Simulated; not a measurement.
# Hf3Ge2: one candidate structure, part 2 of 2

Aim: relax Hf3Ge2 from this start, Mg3P2 type (Pn-3m, No. 224), and see where it ends.

DFT PBE, scalar-relativistic, plane waves, PAW. Earlier steps stand in the parts before.

### Step 4. The relaxation

Input file input.yaml:

```yaml
crystal:
  lattice:
    - [6.281426348, 0.0, 0.0]
    - [0.0, 6.281426348, 0.0]
    - [0.0, 0.0, 6.281426348]
  atoms:
    - { symbol: Hf, position: [0.0, 0.5, 0.5] }
    - { symbol: Hf, position: [0.0, 0.5, 0.0] }
    - { symbol: Hf, position: [0.5, 0.0, 0.5] }
    - { symbol: Hf, position: [0.0, 0.0, 0.5] }
    - { symbol: Hf, position: [0.5, 0.0, 0.0] }
    - { symbol: Hf, position: [0.5, 0.5, 0.0] }
    - { symbol: Ge, position: [0.25, 0.25, 0.25] }
    - { symbol: Ge, position: [0.25, 0.75, 0.75] }
    - { symbol: Ge, position: [0.75, 0.75, 0.25] }
    - { symbol: Ge, position: [0.75, 0.25, 0.75] }
basis:
  ecutwfc: 420
kpoints:
  mp_grid: { grid: [6, 6, 6] }
hamiltonian:
  xc: pbe
scf:
  occupations: { method: gaussian, width: 0.1 }
output:
  forces: true
  stress: true
  eigenvalues: true
relax:
  adjacent_minimum: "off"
  f_tol: 0.01
  max_steps: 80
  cell: { stress_tol: 0.05 }
```

Started as:

```sh
dft run input.yaml --threads 1 --pin off --max-ram 2560MiB --backend cpu --events-out ev --progress --plain --runs-dir out
```

Output, shortened:

```text
Warning: RAYON_NUM_THREADS=1 ignored (pool sized by the plan → 1); use --threads N
[...]
Pseudopotentials: kind: paw
Pseudopotential: Hf, paw, valence charge 26, recommended cutoff 420 eV (normal), Hf.paw
Pseudopotential: Ge, paw, valence charge 14, recommended cutoff 420 eV (normal), Ge.paw
Functional definition: PBE
[...]
Crystal: 10 atoms, lattice volume = 247.842 Å³
Basis set: ecut = 420 eV, 4945 PW (Γ), exchange–correlation on 90×90×90 points (8 copies of the dense FFT grid, shifted against one another)
Bands: 128, of which v1, the nominal top of the filled ones, is band 106 counted from 1 (105 counted from 0)
Symmetry: 48 space group operations
Space group: Pn-3m (ITA 224), of the structure as read, at distance tolerance 6.3e-5 Å
k-points: 20 of 216
[...]
--- Relaxed structure (3 steps of the walk, 2 accepted, 1 SCFs on fresh bases) ---
  F+E_penalty+E_count = -111507.86397024 eV   max|allowed force component| = 8.934e-18 eV/Å   (the final SCF, on the basis selected at the relaxed cell)
  cell:  # Å, volume = 247.6845 Å³
    - [6.280096183570858, 3.209883240645393e-35, 3.209883240645393e-35]
    - [3.209883240645393e-35, 6.280096183570858, -3.209883240645393e-35]
    - [0.0, -3.209883240645393e-35, 6.280096183570858]
  atoms:
    - { symbol: Hf, position: [2.781371576598065e-36, 0.5, 0.5] }
    - { symbol: Hf, position: [-1.051217229048861e-36, 0.5, 5.902585988696854e-36] }
    - { symbol: Hf, position: [0.5, 3.709327160465312e-36, 0.5] }
    - { symbol: Hf, position: [2.263123728334481e-37, 2.1124151581124273e-36, 0.5] }
    - { symbol: Hf, position: [0.5, 2.112415158112426e-36, -1.762591622596998e-36] }
    - { symbol: Hf, position: [0.5, 0.5, 7.924675811676196e-37] }
    - { symbol: Ge, position: [0.25, 0.25, 0.25] }
    - { symbol: Ge, position: [0.25, 0.75, 0.75] }
    - { symbol: Ge, position: [0.75, 0.75, 0.25] }
    - { symbol: Ge, position: [0.75, 0.25, 0.75] }
```

Run time: 3.6 min. Hardware: 1 thread of Arm Neoverse V1, shared host; peak memory 0.82 GiB.

The steps of the relaxation:

```csv
step,energy from step 1 (eV/cell),largest force component (eV/Å),pressure (GPa),volume (Å³)
1,0.0000,0.0000,-0.06,247.84
2,0.0000,0.0000,0.10,247.42
3,-0.0001,0.0000,0.00,247.68
4,0.0000,0.0000,0.00,247.68
```

Step 1 is the start. Step 4 repeats the geometry before it on a plane-wave basis chosen anew for that cell, so its energy need not be comparable with the rows above. Step 2 was tried and not accepted.

|  | before | after | change |
| --- | --- | --- | --- |
| a (Å) | 6.281 | 6.280 | 0.0 % |
| b (Å) | 6.281 | 6.280 | 0.0 % |
| c (Å) | 6.281 | 6.280 | 0.0 % |
| volume (Å³/atom) | 24.78 | 24.77 | -0.1 % |
| shortest distance (Å) | 2.720 | 2.719 | 0.0 % |
| space group (0.01 Å) | Pn-3m | Pn-3m | same |

Forces and stress were held to the start's 48 operations: a distortion of lower symmetry was not tested.

### Step 5. Changing settings: xc rpbe, ecutwfc left out

input.yaml: that of step 4 with these lines changed.

```diff
@@ -2,5 +2,5 @@
   lattice:
-    - [6.281426348, 0.0, 0.0]
-    - [0.0, 6.281426348, 0.0]
-    - [0.0, 0.0, 6.281426348]
+    - [6.2800961836, 0.0, 0.0]
+    - [0.0, 6.2800961836, 0.0]
+    - [0.0, 0.0, 6.2800961836]
   atoms:
@@ -16,4 +16,2 @@
     - { symbol: Ge, position: [0.75, 0.25, 0.75] }
-basis:
-  ecutwfc: 420
 kpoints:
@@ -21,3 +19,3 @@
 hamiltonian:
-  xc: pbe
+  xc: rpbe
 scf:
@@ -26,8 +24,3 @@
   forces: true
+  eigenvalues: true
   stress: true
-  eigenvalues: true
-relax:
-  adjacent_minimum: "off"
-  f_tol: 0.01
-  max_steps: 80
-  cell: { stress_tol: 0.05 }
```

Started as:

```sh
dft run input.yaml --threads 1 --pin off --max-ram 2560MiB --backend cpu --events-out ev --progress --plain --runs-dir out
```

Output, shortened:

```text
Warning: RAYON_NUM_THREADS=1 ignored (pool sized by the plan → 1); use --threads N
[...]
Pseudopotentials: kind: paw
Pseudopotential: Hf, paw, valence charge 26, recommended cutoff 420 eV (normal), Hf.paw
Pseudopotential: Ge, paw, valence charge 14, recommended cutoff 420 eV (normal), Ge.paw
Functional definition: RPBE
[...]
Crystal: 10 atoms, lattice volume = 247.685 Å³
Basis set: ecut = 420 eV, 4945 PW (Γ), exchange–correlation on 90×90×90 points (8 copies of the dense FFT grid, shifted against one another)
Bands: 128, of which v1, the nominal top of the filled ones, is band 106 counted from 1 (105 counted from 0)
Symmetry: 48 space group operations
Space group: Pn-3m (ITA 224), of the structure as read, at distance tolerance 6.3e-5 Å
k-points: 20 of 216
[...]
SCF converged after 7 iterations
Free energy (F): -111605.282063 eV
[...]
E sigma→0 (E₀):  -111605.254325 eV
Entropy (-TS):   -0.055477 eV (-5.548 meV/atom)
Fermi energy:    13.314909 eV
[...]
--- Forces (eV/Å), atoms counted from 1 ---
  atom   1  Hf     0.00000000    -0.00000000     0.00000000
  atom   2  Hf    -0.00000000    -0.00000000     0.00000000
  atom   3  Hf    -0.00000000     0.00000000    -0.00000000
  atom   4  Hf     0.00000000     0.00000000    -0.00000000
  atom   5  Hf     0.00000000     0.00000000    -0.00000000
  atom   6  Hf     0.00000000     0.00000000     0.00000000
  atom   7  Ge     0.00000000    -0.00000000     0.00000000
  atom   8  Ge     0.00000000    -0.00000000    -0.00000000
[...]
--- Stress (GPa, compression-positive) ---
        2.102560      -0.000000       0.000000
       -0.000000       2.102560       0.000000
        0.000000       0.000000       2.102560
  P = ⅓ Tr σ = 2.1026 GPa (21.026 kbar)
--- Band table (eV; the first three rows and the last of 20) ---
[...]
```

Run time: 45 s. Hardware: 1 thread of Arm Neoverse V1, shared host; peak memory 0.8 GiB.

| run | ending | energy change | pressure (GPa) | gap (eV) | force (eV/Å) | cycles | time |
| --- | --- | --- | --- | --- | --- | --- | --- |
| step 4 | converged | - | 0.0 | 0.00 | 0.00 | - | 3.6 min |
| variant | converged | not comparable | 2.1 | 0.00 | 0.00 | 7 | 45 s |

Total energies don't compare across a change of functional; the pressure goes from 0.0 to 2.1 GPa. At this fixed cell a higher pressure means that this functional prefers a larger volume than the reference.

### Step 6. Results

What follows sums up all 2 parts. Changes of volume or cell count from the first structure of part 1.

Formation energies count from the elements, computed with the same settings in runs not shown here.

```
                          quantity                                                                      value
                              cell  a = 6.280 Å, b = 6.280 Å, c = 6.280 Å, α = 90.00°, β = 90.00°, γ = 90.00°
                       space group                                                            Pn-3m (No. 224)
                            volume                                                              24.77 Å³/atom
                   gap on the mesh                                                               none (metal)
formation energy from the elements                                                             +0.026 eV/atom
```

What this shows: The space group stayed Pn-3m, and from the first guess the volume went from 20.01 to 24.77 Å³/atom. The formation energy of +0.03 eV/atom is positive, so the elements lie lower than this structure; another structure of the compound can lie lower. The runs treat Hf without spin-orbit coupling.
